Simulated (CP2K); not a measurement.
# C2F4O (trifluoroacetyl fluoride) at revPBE-D3(BJ)/TZV2P-MOLOPT-PBE-GTH (core potential)

What is the energy change on altering one bond length of C2F4O (trifluoroacetyl fluoride) at revPBE-D3(BJ)/TZV2P-MOLOPT-PBE-GTH (core potential)? 

The results are computed with CP2K 2026.2.

## Step 1: The structure to begin with

C2F4O has 7 atoms, charge 0, and is taken as a singlet. SMILES: `O=C(F)C(F)(F)F`. Geometry: relaxed at PBE0-D4/def2-TZVP.

Bond lengths: O1–C2 1.172 Å, C2–F3 1.326 Å, C2–C4 1.542 Å, C4–F5 1.330 Å, C4–F6 1.330 Å, C4–F7 1.318 Å. Angles: O1–C2–F3 124.0°, O1–C2–C4 126.4°, F3–C2–C4 109.5°, C2–C4–F5 109.8°, C2–C4–F6 109.8°, C2–C4–F7 110.2°, F5–C4–F6 108.7°, F5–C4–F7 109.1°, F6–C4–F7 109.1°.

## Step 2: A single-point energy at revPBE-D3(BJ)/TZV2P-MOLOPT-PBE-GTH (core potential)

Input file mol.inp:

```
&GLOBAL
    PROJECT_NAME mol
    RUN_TYPE ENERGY
    PRINT_LEVEL MEDIUM
&END GLOBAL

&FORCE_EVAL
    METHOD Quickstep
    &DFT
        BASIS_SET_FILE_NAME BASIS_MOLOPT_UZH
        POTENTIAL_FILE_NAME POTENTIAL_UZH
        &QS
            METHOD GPW
            EPS_DEFAULT 1.0E-10
        &END QS
        ! plane-wave cutoff in Ry
        &MGRID
            CUTOFF 400
            REL_CUTOFF 50
            NGRIDS 4
        &END MGRID
        ! no periodic images
        &POISSON
            PERIODIC NONE
            POISSON_SOLVER MULTIPOLE
        &END POISSON
        ! SCF settings
        &SCF
            SCF_GUESS ATOMIC
            EPS_SCF 1.0E-06
            MAX_SCF 30
            &OT
                MINIMIZER DIIS
                PRECONDITIONER FULL_SINGLE_INVERSE
            &END OT
            &OUTER_SCF
                EPS_SCF 1.0E-06
                MAX_SCF 10
            &END OUTER_SCF
        &END SCF
        &XC
            &XC_FUNCTIONAL
                &PBE
                    PARAMETRIZATION REVPBE
                &END PBE
            &END XC_FUNCTIONAL
            &VDW_POTENTIAL
                POTENTIAL_TYPE PAIR_POTENTIAL
                &PAIR_POTENTIAL
                    TYPE DFTD3(BJ)
                    PARAMETER_FILE_NAME dftd3.dat
                    REFERENCE_FUNCTIONAL revPBE
                    R_CUTOFF 15
                &END PAIR_POTENTIAL
            &END VDW_POTENTIAL
        &END XC
        &PRINT
            &MOMENTS
                PERIODIC F
                REFERENCE COM
                MAX_MOMENT 1
            &END MOMENTS
            &MO_CUBES
                NLUMO 3
                NHOMO -1
                WRITE_CUBE F
            &END MO_CUBES
            &HIRSHFELD OFF
            &END HIRSHFELD
        &END PRINT
    &END DFT
    &SUBSYS
        ! vacuum box
        &CELL
            ABC 9.4 9.9 9.2
            PERIODIC NONE
        &END CELL
        &COORD
            O      1.061180    -1.396170     0.701140
            C      0.088980    -0.798110     0.435150
            F     -1.136840    -1.201010     0.739860
            C      0.018150     0.551850    -0.306440
            F     -0.697880     0.418270    -1.418740
            F     -0.564330     1.461580     0.468830
            F      1.230750     0.963590    -0.619810
        &END COORD
        &TOPOLOGY
            &CENTER_COORDINATES
            &END CENTER_COORDINATES
        &END TOPOLOGY
        &KIND O
            BASIS_SET TZV2P-MOLOPT-PBE-GTH-q6
            POTENTIAL GTH-PBE-q6
        &END KIND
        &KIND C
            BASIS_SET TZV2P-MOLOPT-PBE-GTH-q4
            POTENTIAL GTH-PBE-q4
        &END KIND
        &KIND F
            BASIS_SET TZV2P-MOLOPT-PBE-GTH-q7
            POTENTIAL GTH-PBE-q7
        &END KIND
    &END SUBSYS
&END FORCE_EVAL
```

On the command line:

```
$ OMP_NUM_THREADS=1 cp2k.psmp mol.inp > mol.out
```

The log of the run:

```text
CP2K| version string:                                       CP2K version 2026.2
[...]
 GLOBAL| Method name                                                        CP2K
[...]
 GLOBAL| Run type                                                         ENERGY
[...]
 DFT| Spin restricted Kohn-Sham (RKS) calculation                            RKS
 DFT| Multiplicity                                                             1
[...]
 DFT| Charge                                                                   0
[...]
 FUNCTIONAL| PBE:
[...]
 QS| Method:                                                                 GPW
[...]
 QS| Density cutoff [a.u.]:                                                200.0
[...]
 QS| Relative density cutoff [a.u.]:                                        25.0
[...]
                             - Atoms:                                          7
[...]
                             - Spherical basis functions:                    203
[...]
 Number of electrons:                                                         42
[...]
     1 OT DIIS     0.80E-01    0.9     0.09716075      -120.3640611662 -1.20E+02
[...]
     4 OT DIIS     0.80E-01    1.0     0.00000084      -124.4857570452 -1.97E-09
  *** SCF run converged in     4 steps ***
[...]
  Overlap energy of the core charge distribution:               0.00000125475586
  Self energy of the core charge distribution:               -325.61821792718683
  Core Hamiltonian energy:                                     92.93277219855132
  Hartree energy:                                             133.97696554160345
  Exchange-correlation energy:                                -25.76649399772190
  Dispersion energy:                                           -0.01078411524058
  Total energy:                                              -124.48575704523864
[...]
                     Mulliken Population Analysis
 #  Atom  Element  Kind  Atomic population                           Net charge
       1     O        1          6.524044                             -0.524044
       2     C        2          3.280025                              0.719975
       3     F        3          7.232516                             -0.232516
       4     C        2          3.205044                              0.794956
       5     F        3          7.257785                             -0.257785
       6     F        3          7.258114                             -0.258114
       7     F        3          7.242470                             -0.242470
 # Total charge                             42.000000                 -0.000000
[...]
  Dipole moment [Debye]
    X= -0.5779900E+00 Y=  0.4105746E+00 Z= -0.1895982E+00  Total=      0.7338878
[...]
 HOMO - LUMO gap [eV] :    5.357979
 ENERGY| Total FORCE_EVAL ( QS ) energy [hartree]           -124.485757045238643
[...]
```

Wall time 37 s (1 thread of Arm Neoverse V2, shared host); peak memory 0.74 GiB.

## Step 3: The distorted shape at the same level

Input file molecule.inp:

```
&GLOBAL
 PROJECT_NAME molecule
 RUN_TYPE ENERGY
 PRINT_LEVEL MEDIUM
&END

&FORCE_EVAL
 METHOD Quickstep
 &DFT
  BASIS_SET_FILE_NAME BASIS_MOLOPT_UZH
  POTENTIAL_FILE_NAME POTENTIAL_UZH
  &QS
   METHOD GPW
   EPS_DEFAULT 1.0E-10
  &END
  ! real-space grids
  &MGRID
   CUTOFF 400
   REL_CUTOFF 50
   NGRIDS 4
  &END
  &POISSON
   PERIODIC NONE
   POISSON_SOLVER MULTIPOLE
  &END
  &SCF
   SCF_GUESS ATOMIC
   EPS_SCF 1.0E-06
   MAX_SCF 50
   &OT
    MINIMIZER CG
    PRECONDITIONER FULL_ALL
   &END
   &OUTER_SCF
    EPS_SCF 1.0E-06
    MAX_SCF 10
   &END
  &END
  ! exchange and correlation
  &XC
   &XC_FUNCTIONAL
    &PBE
     PARAMETRIZATION REVPBE
    &END
   &END
   &VDW_POTENTIAL
    POTENTIAL_TYPE PAIR_POTENTIAL
    &PAIR_POTENTIAL
     TYPE DFTD3(BJ)
     PARAMETER_FILE_NAME dftd3.dat
     REFERENCE_FUNCTIONAL revPBE
     R_CUTOFF 15
    &END
   &END
  &END
  &PRINT
   &MOMENTS
    PERIODIC F
    REFERENCE COM
    MAX_MOMENT 1
   &END
   &MO_CUBES
    NLUMO 5
    NHOMO -1
    WRITE_CUBE F
   &END
   &HIRSHFELD OFF
   &END
  &END
 &END
 ! structure
 &SUBSYS
  ! vacuum box
  &CELL
   ABC 9.7 9.9 9.2
   PERIODIC NONE
  &END
  &COORD
   SCALED T
   O    0.58580753   0.35566919   0.61310652
   C    0.48558072   0.41607929   0.58419457
   F    0.35920753   0.37538232   0.61731522
   C    0.47827866   0.55243889   0.50358696
   F    0.40446113   0.53894596   0.38268478
   F    0.41822918   0.64433081   0.58785543
   F    0.64079247   0.60650586   0.45930630
  &END
  &KIND O
   BASIS_SET TZV2P-MOLOPT-PBE-GTH-q6
   POTENTIAL GTH-PBE-q6
  &END
  &KIND C
   BASIS_SET TZV2P-MOLOPT-PBE-GTH-q4
   POTENTIAL GTH-PBE-q4
  &END
  &KIND F
   BASIS_SET TZV2P-MOLOPT-PBE-GTH-q7
   POTENTIAL GTH-PBE-q7
  &END
 &END
&END
```

On the command line:

```
$ OMP_NUM_THREADS=1 cp2k.psmp -i molecule.inp -o molecule.out
```

The log of the run, shortened:

```text
CP2K| version string:                                       CP2K version 2026.2
[...]
 GLOBAL| Method name                                                        CP2K
[...]
 GLOBAL| Run type                                                         ENERGY
[...]
 DFT| Spin restricted Kohn-Sham (RKS) calculation                            RKS
 DFT| Multiplicity                                                             1
[...]
 DFT| Charge                                                                   0
[...]
 FUNCTIONAL| PBE:
[...]
 QS| Method:                                                                 GPW
[...]
 QS| Density cutoff [a.u.]:                                                200.0
[...]
 QS| Relative density cutoff [a.u.]:                                        25.0
[...]
                             - Atoms:                                          7
[...]
                             - Spherical basis functions:                    203
[...]
 Number of electrons:                                                         42
[...]
     1 OT CG       0.15E+00    1.0     0.09874961      -120.7597262196 -1.21E+02
[...]
    30 OT CG       0.15E+00    1.0     0.00000067      -124.4458232397 -4.23E-10
  *** SCF run converged in    30 steps ***
[...]
  Overlap energy of the core charge distribution:               0.00000124894236
  Self energy of the core charge distribution:               -325.61821792718683
  Core Hamiltonian energy:                                     92.32302330085363
  Hartree energy:                                             134.45932387957319
  Exchange-correlation energy:                                -25.59942836041347
  Dispersion energy:                                           -0.01052538144696
  Total energy:                                              -124.44582323967809
[...]
                     Mulliken Population Analysis
 #  Atom  Element  Kind  Atomic population                           Net charge
       1     O        1          6.493597                             -0.493597
       2     C        2          3.251281                              0.748719
       3     F        3          7.233339                             -0.233339
[...]
  Dipole moment [Debye]
    X= -0.2111106E+01 Y= -0.1287116E+00 Z=  0.2173634E+00  Total=      2.1261664
[...]
 HOMO - LUMO gap [eV] :    5.250029
 ENERGY| Total FORCE_EVAL ( QS ) energy [hartree]           -124.445823239678091
[...]
```

It took 50 s on 1 thread of Arm Neoverse V2, shared host; peak memory 0.74 GiB.

## Step 4: Results

At revPBE-D3(BJ)/TZV2P-MOLOPT-PBE-GTH (core potential):

| quantity | value |
| --- | --- |
| first shape: total energy | -124.48576 Eh |
| first shape: dipole moment | 0.73 D |
| first shape: HOMO energy | -8.23 eV |
| first shape: LUMO energy | -2.88 eV |
| first shape: HOMO–LUMO gap | 5.36 eV |
| first shape: dispersion energy | -28.31 kJ/mol |
| distorted shape: total energy | -124.44582 Eh |
| distorted shape: dipole moment | 2.13 D |
| distorted shape: HOMO energy | -8.49 eV |
| distorted shape: LUMO energy | -3.24 eV |
| distorted shape: HOMO–LUMO gap | 5.25 eV |
| distorted shape: dispersion energy | -27.63 kJ/mol |
| energy change with the C4–F7 bond stretched from 1.318 to 1.714 Å | 1.087 eV |

In words: With the C4–F7 bond stretched from 1.318 to 1.714 Å the energy rises by 1.09 eV (105 kJ/mol). The first shape isn't relaxed at this level, so the change isn't measured from a minimum.
